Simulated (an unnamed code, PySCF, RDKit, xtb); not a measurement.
# AlGeH5O2: a search for the lowest isomer, part 3 of 3

Only the formula AlGeH5O2 is given. Aim: find the structure of lowest free energy at 298.15 K, then its properties.

xtb, the unnamed code and PySCF; isolated molecules.

**17. NMR shieldings (GIAO PBE0/pcSseg-1)**

An in-house driver calls PySCF's response routines at GIAO PBE0/pcSseg-1; it has no typed input.

What it wrote:

```text
coarse grid: 36488 points
cycle   1  E = -2471.9485174144  dE = -4.802e-01  |g| = 1.412e+00  |ddm| = 2.835e+00
cycle   2  E = -2471.3027805506  dE =  6.457e-01  |g| = 2.255e+00  |ddm| = 2.140e+00
cycle   3  E = -2472.1982079951  dE = -8.954e-01  |g| = 3.376e-01  |ddm| = 1.667e+00
cycle   4  E = -2472.2157647954  dE = -1.756e-02  |g| = 1.239e-01  |ddm| = 2.438e-01
cycle   5  E = -2472.2177140985  dE = -1.949e-03  |g| = 4.689e-02  |ddm| = 8.584e-02
cycle   6  E = -2472.2180657904  dE = -3.517e-04  |g| = 7.111e-03  |ddm| = 2.643e-02
cycle   7  E = -2472.2180723196  dE = -6.529e-06  |g| = 1.005e-03  |ddm| = 5.331e-03
final grid: 74208 points
cycle   8  E = -2472.2181482057  dE =  3.859e-09  |g| = 1.159e-03  |ddm| = 1.694e-03
cycle   9  E = -2472.2181479613  dE =  2.444e-07  |g| = 1.689e-03  |ddm| = 1.697e-03
cycle  10  E = -2472.2181484056  dE = -4.443e-07  |g| = 2.072e-04  |ddm| = 9.923e-04
cycle  11  E = -2472.2181484125  dE = -6.861e-09  |g| = 5.120e-05  |ddm| = 1.476e-04
cycle  12  E = -2472.2181484128  dE = -3.211e-10  |g| = 1.210e-05  |ddm| = 3.037e-05
converged SCF energy = -2472.2181484128

GIAO shielding tensors (ppm)
atom      isotropic    diamagn.    paramagn.     s11        s22        s33       span
  0 Al     449.633     795.825    -346.192    393.413    457.854    497.631    104.218
  1 Ge    1417.740    2754.893   -1337.153   1284.922   1332.517   1635.782    350.859
  2 O      295.560     390.660     -95.100    242.778    291.723    352.179    109.401
  3 O      305.049     402.277     -97.228    253.944    327.663    333.541     79.597
  4 H       29.514      32.031      -2.518     21.608     24.309     42.625     21.017
  5 H       27.358      28.665      -1.307     23.459     24.932     33.683     10.224
  6 H       26.116      27.418      -1.302     19.738     21.922     36.688     16.949
  7 H       26.020      28.489      -2.469     19.289     23.058     35.712     16.422
  8 H       26.116      27.793      -1.677     19.738     21.923     36.687     16.949
```

Isotropic shieldings, averaged over atoms that the bond graph makes equivalent (absolute, not shifts):

```
     atoms  shielding (ppm)
       Al1            449.6
       Ge2           1417.7
        O3            295.6
        O4            305.0
        H5            29.51
        H6            27.36
H7, H8, H9            26.08
```

**18. The cation at the same geometry (PBE0/def2-TZVPD)**

File input.yaml:

```yaml
crystal:
  periodic: [false, false, false]
  atoms:
    - symbol: Al
      position_ang: [-0.118885, -0.367385, 1.519194]
    - symbol: Ge
      position_ang: [-0.216128, -0.391897, -1.812908]
    - symbol: O
      position_ang: [0.939870, -1.642084, 1.928078]
    - symbol: O
      position_ang: [-0.496519, 0.024291, -0.092280]
    - symbol: H
      position_ang: [1.401908, -2.232323, 1.328639]
    - symbol: H
      position_ang: [-0.748679, 0.451819, 2.698117]
    - symbol: H
      position_ang: [-1.574249, -0.759252, -2.426012]
    - symbol: H
      position_ang: [0.754532, -1.586612, -1.886441]
    - symbol: H
      position_ang: [0.391920, 0.842240, -2.492927]
basis:
  gaussian:
    orbitals: def2-TZVPD
total_charge: 1
magnetization:
  spin_polarized: true
  initial_magnetization: 1
hamiltonian:
  xc: {name: PBE0}
```

The run is started by

```
$ dft run input.yaml --threads 2 --pin off --max-ram 4350MiB --events-out events.jsonl --progress --plain --runs-dir runs
```

What it wrote, shortened:

```text
Warning: RAYON_NUM_THREADS=2 ignored (pool sized by the plan → 2); use --threads N
[... 2 set-up lines as earlier in the session ...]
[...]
1343 factors; their error is unknown
[...]
mean field -67270.74494786 eV, -2472.1542790852 hartree, gradient 8.5e-6 eV, S^2 0.762159; 6 other end points of the search recorded, 0 dependent functions left out
reference -67270.74498565 eV, -2472.1542804738 hartree; 33, 32 occupied and 189, 190 virtual orbitals, 1343 factors
Total energy: -67270.74498565 eV, -2472.1542804738 hartree
```

Run time: 86 s. Hardware: 2 threads of Intel Xeon at 2.70GHz, shared host; peak memory 1.2 GiB.

Difference from the parent: 10.56 eV.

**19. The anion at the same geometry (PBE0/def2-TZVPD)**

File input.yaml:

```yaml
crystal:
  periodic: [false, false, false]
  atoms:
    - {symbol: Al, position_ang: [-0.118885, -0.367385, 1.519194]}
    - {symbol: Ge, position_ang: [-0.216128, -0.391897, -1.812908]}
    - {symbol: O, position_ang: [0.939870, -1.642084, 1.928078]}
    - {symbol: O, position_ang: [-0.496519, 0.024291, -0.092280]}
    - {symbol: H, position_ang: [1.401908, -2.232323, 1.328639]}
    - {symbol: H, position_ang: [-0.748679, 0.451819, 2.698117]}
    - {symbol: H, position_ang: [-1.574249, -0.759252, -2.426012]}
    - {symbol: H, position_ang: [0.754532, -1.586612, -1.886441]}
    - {symbol: H, position_ang: [0.391920, 0.842240, -2.492927]}
basis:
  gaussian:
    orbitals: def2-TZVPD
total_charge: -1
magnetization:
  spin_polarized: true
  initial_magnetization: 1
hamiltonian:
  xc: {name: PBE0}
scf:
  lower_state_search: off
```

The run is started by

```
$ dft run input.yaml --threads 2 --pin off --max-ram 4350MiB --events-out events.jsonl --progress --plain --runs-dir runs
```

What it wrote, shortened:

```text
Warning: RAYON_NUM_THREADS=2 ignored (pool sized by the plan → 2); use --threads N
[... 2 set-up lines as earlier in the session ...]
[...]
1343 factors; their error is unknown
[...]
mean field -67280.78777146 eV, -2472.5233460454 hartree, gradient 1.6e-6 eV, S^2 0.751060; 0 other end points of the search recorded, 0 dependent functions left out
reference -67280.78781514 eV, -2472.5233476503 hartree; 34, 33 occupied and 188, 189 virtual orbitals, 1343 factors
Total energy: -67280.78781514 eV, -2472.5233476503 hartree
Checks for a lower state left out: stability, starts, cluster_reference, orbital_swaps, neighbouring_geometries, increment
```

Wall time 13 s (2 threads of Intel Xeon at 2.70GHz, shared host); peak memory 0.73 GiB.

Parent less the species with the added electron: -0.52 eV. The extra electron isn't bound at this geometry, so the number measures the basis, not the molecule.

**20. The triplet at the same geometry (PBE0/def2-TZVPD)**

input.yaml, as its differences from that of step 19:

```diff
@@ -13,11 +13,4 @@
 basis:
-  gaussian:
-    orbitals: def2-TZVPD
-total_charge: -1
-magnetization:
-  spin_polarized: true
-  initial_magnetization: 1
-hamiltonian:
-  xc: {name: PBE0}
-scf:
-  lower_state_search: off
+  gaussian: {orbitals: def2-TZVPD}
+magnetization: {spin_polarized: true, initial_magnetization: 2}
+hamiltonian: {xc: pbe0}
```

The run is started by

```
$ dft run input.yaml --threads 2 --pin off --max-ram 4350MiB --events-out events.jsonl --progress --plain --runs-dir runs
```

What it wrote, shortened:

```text
Warning: RAYON_NUM_THREADS=2 ignored (pool sized by the plan → 2); use --threads N
[... 2 set-up lines as earlier in the session ...]
[...]
1343 factors; their error is unknown
[...]
mean field -67275.03037008 eV, -2472.3117654470 hartree, gradient 6.2e-6 eV, S^2 2.008623; 6 other end points of the search recorded, 0 dependent functions left out
reference -67275.03042902 eV, -2472.3117676131 hartree; 34, 32 occupied and 188, 190 virtual orbitals, 1343 factors
Total energy: -67275.03042902 eV, -2472.3117676131 hartree
```

Run time: 83 s. Hardware: 2 threads of Intel Xeon at 2.70GHz, shared host; peak memory 1.2 GiB.

It lies 6.28 eV above the singlet.

**21. Summary of results**

The summary covers parts 1 to 3.

```
                                                      quantity                                                                                value
                                        lowest structure found                                                      [OH][AlH][O][GeH3], singlet, Cs
                                                 next finalist                              [OH][Al]([OH])[GeH3], singlet, 2.1 kcal/mol higher in G
                     share at equilibrium, among the finalists                                                                               97.1 %
                                                        funnel  51 starts, 33 minima at GFN2-xTB, 20 screening runs, 1 rescued, 4 relaxed, 3 ranked
harmonic wavenumbers, lowest and highest (PBE0-D3(BJ)/pcseg-1)                                                                     33 and 3960 cm⁻¹
                           rotational constants, same geometry                                                        0.3656, 0.04522, 0.04088 cm⁻¹
                               dipole moment (PBE0/def2-TZVPD)                                                                               2.03 D
                                 HOMO energy (PBE0/def2-TZVPD)                                                                             -8.62 eV
                                 LUMO energy (PBE0/def2-TZVPD)                                                                             -0.67 eV
                               HOMO–LUMO gap (PBE0/def2-TZVPD)                                                                              7.95 eV
                         lowest excitation (TD-PBE0/def2-SVPD)                                                                  6.70 eV (f = 0.000)
                  strongest of the states computed, same level                                                                  7.59 eV (f = 0.048)
           lowest triplet excitation, same level, Tamm-Dancoff                                                                              6.37 eV
                                    vertical ionisation energy                                                                             10.56 eV
                                    vertical electron affinity                                   -0.52 eV (unbound: the value depends on the basis)
                                 vertical triplet less singlet                                                                             +6.28 eV
```

What this shows: The search ends on `[OH][AlH][O][GeH3]`. The margin, 2.1 kcal/mol, is modest. r2SCAN-D4/def2-SVP, HF/def2-SVP and MP2/def2-SVP already put its bonding pattern lowest among the structures in one piece; GFN2-xTB and HF/STO-3G favour the singlet [OH]1[AlH2][OH][GeH]1 ‡; PBE0-D3(BJ)/pcseg-1 favours the singlet [OH][Al]([OH])[GeH3]. 5 minima inside the window were never screened. Lowest found is not proven lowest: the search is finite, and each finalist counts with one conformer. Patterns outside the rules of the enumeration were met only by chance. The lowest isomer need not be the one that is made and kept in a bottle, which depends on barriers.

‡ marks the bonded skeleton alone, with all bonds drawn single: no Lewis structure was assigned that passes a check against the bond lengths.
